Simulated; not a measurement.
# TiB: what a guessed cell relaxes into, part 3 of 3

Where does this trial cell of TiB go when cell and atoms are let free?

DFT PBE, scalar-relativistic, plane waves, PAW.

### 4 Spin check on a coarse mesh

The input, input.yaml:

```yaml
crystal:
  lattice:
    - [2.6612812412, 0.0, 0.0]
    - [-1.3306406206, 2.3047371615, 0.0]
    - [0.0, 0.0, 4.5018462882]
  atoms:
    - { symbol: Ti, position: [0.0, 0.0, 0.5], spin: 1.0 }
    - { symbol: B, position: [0.0, 0.0, 0.0] }
basis:
  ecutwfc: 420
kpoints:
  mp_grid: { grid: [6, 6, 4] }
hamiltonian:
  xc: pbe
scf:
  occupations: { method: gaussian, width: 0.1 }
  lower_state_search: "off"
output:
  forces: true
  stress: true
  eigenvalues: true
  populations: true
magnetization:
  spin_polarized: true
```

Started as:

```console
dft run input.yaml --threads 1 --pin off --max-ram 2560MiB --backend cpu --events-out ev --progress --plain --runs-dir out
```

Output, shortened:

```text
[...]
SCF converged after 23 iterations
Magnetization: 0.0610 μB (7.5305 up, 7.4695 down)
Absolute magnetization: 0.0611 μB (∫|ρ↑−ρ↓|, with the PAW one-centre terms)
Spin contamination: 0.0000 ħ² per cell (⟨S²⟩ above its minimum at these occupations)
Per-site moments (μB) at R_I (Å): [(0.02801978165975127, 0.9285057969412501), (0.00773726561280771, 0.9285057969412501)]
Free energy (F): -2652.795418 eV
[...]
        0.000000       0.000000       0.059048
  P = ⅓ Tr σ = 0.0188 GPa (0.188 kbar)
--- Band table (eV; the first three rows and the last of 42) ---
  k-point 0 ↑: bands = ["-45.9313", "-22.1473", "-21.6328", "-21.6328", "0.8558", "7.6286", "8.2375", "11.7041", "11.7041", "13.9636", "13.9636", "15.1363"]
[...]
--- Löwdin populations: 2 sites ---
  site symbol       q [e]    m [muB]
     0     Ti     11.5712     0.0445
     1      B      3.3736     0.0148
  spilling = 0.003678 (of n_electrons = 15.000000)
```

Run time: 15 s. Hardware: 1 thread of Intel Xeon at 2.50GHz (Skylake/Cascade Lake), shared host; peak memory 0.3 GiB.

Per atom:

```csv
atom,Löwdin electrons
Ti1,11.57
B2,3.37
```

The same cell is solved with trial moments on Ti. The largest site moment that stays is 0.03 μB and the cell's total 0.06 μB. The workflow keeps spin only above 0.25 μB on a site, so the next run goes without spin.

### 5 Final relaxation

The end of the coarse run is made exact in the group found at a tolerance of 0.06 Å and reduced to its primitive cell.

The input, input.yaml:

```yaml
crystal:
  lattice:
    - [2.6612812412, 0.0, 0.0]
    - [-1.3306406206, 2.3047371615, 0.0]
    - [0.0, 0.0, 4.5018462882]
  atoms:
    - { symbol: Ti, position: [0.0, 0.0, 0.5] }
    - { symbol: B, position: [0.0, 0.0, 0.0] }
basis:
  ecutwfc: 420
kpoints:
  mp_grid: { grid: [24, 24, 12] }
hamiltonian:
  xc: pbe
scf:
  occupations: { method: gaussian, width: 0.1 }
output:
  forces: true
  stress: true
  eigenvalues: true
relax:
  adjacent_minimum: "off"
  f_tol: 0.01
  max_steps: 80
  cell: { stress_tol: 0.05 }
```

Started as:

```console
dft run input.yaml --threads 1 --pin off --max-ram 2560MiB --backend cpu --events-out ev --progress --plain --runs-dir out
```

Output, shortened:

```text
Warning: RAYON_NUM_THREADS=1 ignored (pool sized by the plan → 1); use --threads N
[...]
[... 4 set-up lines as earlier in the session ...]
[...]
Crystal: 2 atoms, lattice volume = 27.612 Å³
[...]
--- Relaxed structure (2 steps of the walk, 2 accepted, 1 SCFs on fresh bases) ---
  F+E_penalty+E_count = -2652.77764029 eV   max|allowed force component| = 1.611e-32 eV/Å   (the final SCF, on the basis selected at the relaxed cell)
  cell:  # Å, volume = 27.6115 Å³
    - [2.6602189638007925, 0.0, 0.0]
    - [-1.3301094819003962, 2.303817202280602, 0.0]
    - [0.0, 0.0, 4.5053027603520945]
  atoms:
    - { symbol: Ti, position: [-5.342712720232009e-38, 8.160544259606384e-38, 0.5] }
    - { symbol: B, position: [5.342712720232009e-38, -8.160544259606384e-38, 0.0] }
```

Run time: 94 s. Hardware: 1 thread of Intel Xeon at 2.50GHz (Skylake/Cascade Lake), shared host; peak memory 0.47 GiB.

Step by step:

```
step  E - E(step 1) (eV/cell)  largest force component (eV/Å)  pressure (GPa)  volume (Å³)
   1                   0.0000                          0.0000            0.06        27.61
   2                   0.0000                          0.0000           -0.01        27.61
   3                   0.0000                          0.0000           -0.01        27.61
```

Step 1 is the start. Step 3 repeats the geometry before it on a plane-wave basis chosen anew for that cell, so its energy need not be comparable with the rows above.

|  | before | after | change |
| --- | --- | --- | --- |
| a (Å) | 2.661 | 2.660 | 0.0 % |
| b (Å) | 2.661 | 2.660 | 0.0 % |
| c (Å) | 4.502 | 4.505 | +0.1 % |
| volume (Å³/atom) | 13.81 | 13.81 | 0.0 % |
| shortest distance (Å) | 2.251 | 2.253 | +0.1 % |
| space group (0.01 Å) | P6/mmm | P6/mmm | same |

The run keeps the 24 symmetry operations of the start, so it could not have lowered the symmetry.

### 6 Summary of results

The summary covers parts 1 to 3. Changes of volume or cell count from the first structure of part 1.

| quantity | value |
| --- | --- |
| symmetry at the end (tolerance 0.05 Å) | space group P6/mmm (No. 191) |
| conventional cell | a = 2.660 Å, b = 2.660 Å, c = 4.505 Å, α = 90.00°, β = 90.00°, γ = 120.00° |
| volume | 13.81 Å³/atom |
| energy over the elements | +1.40 eV/atom |
| gap on the mesh | none (metal) |

In words: The space group P6/mmm (No. 191) is kept, and the volume per atom grows by 24.5 % from the first guess. The formation energy is positive, so the separate elements lie lower. No finished test with a distortion of lower symmetry is shown, so the end may be a saddle point. Other magnetic orders were not searched.
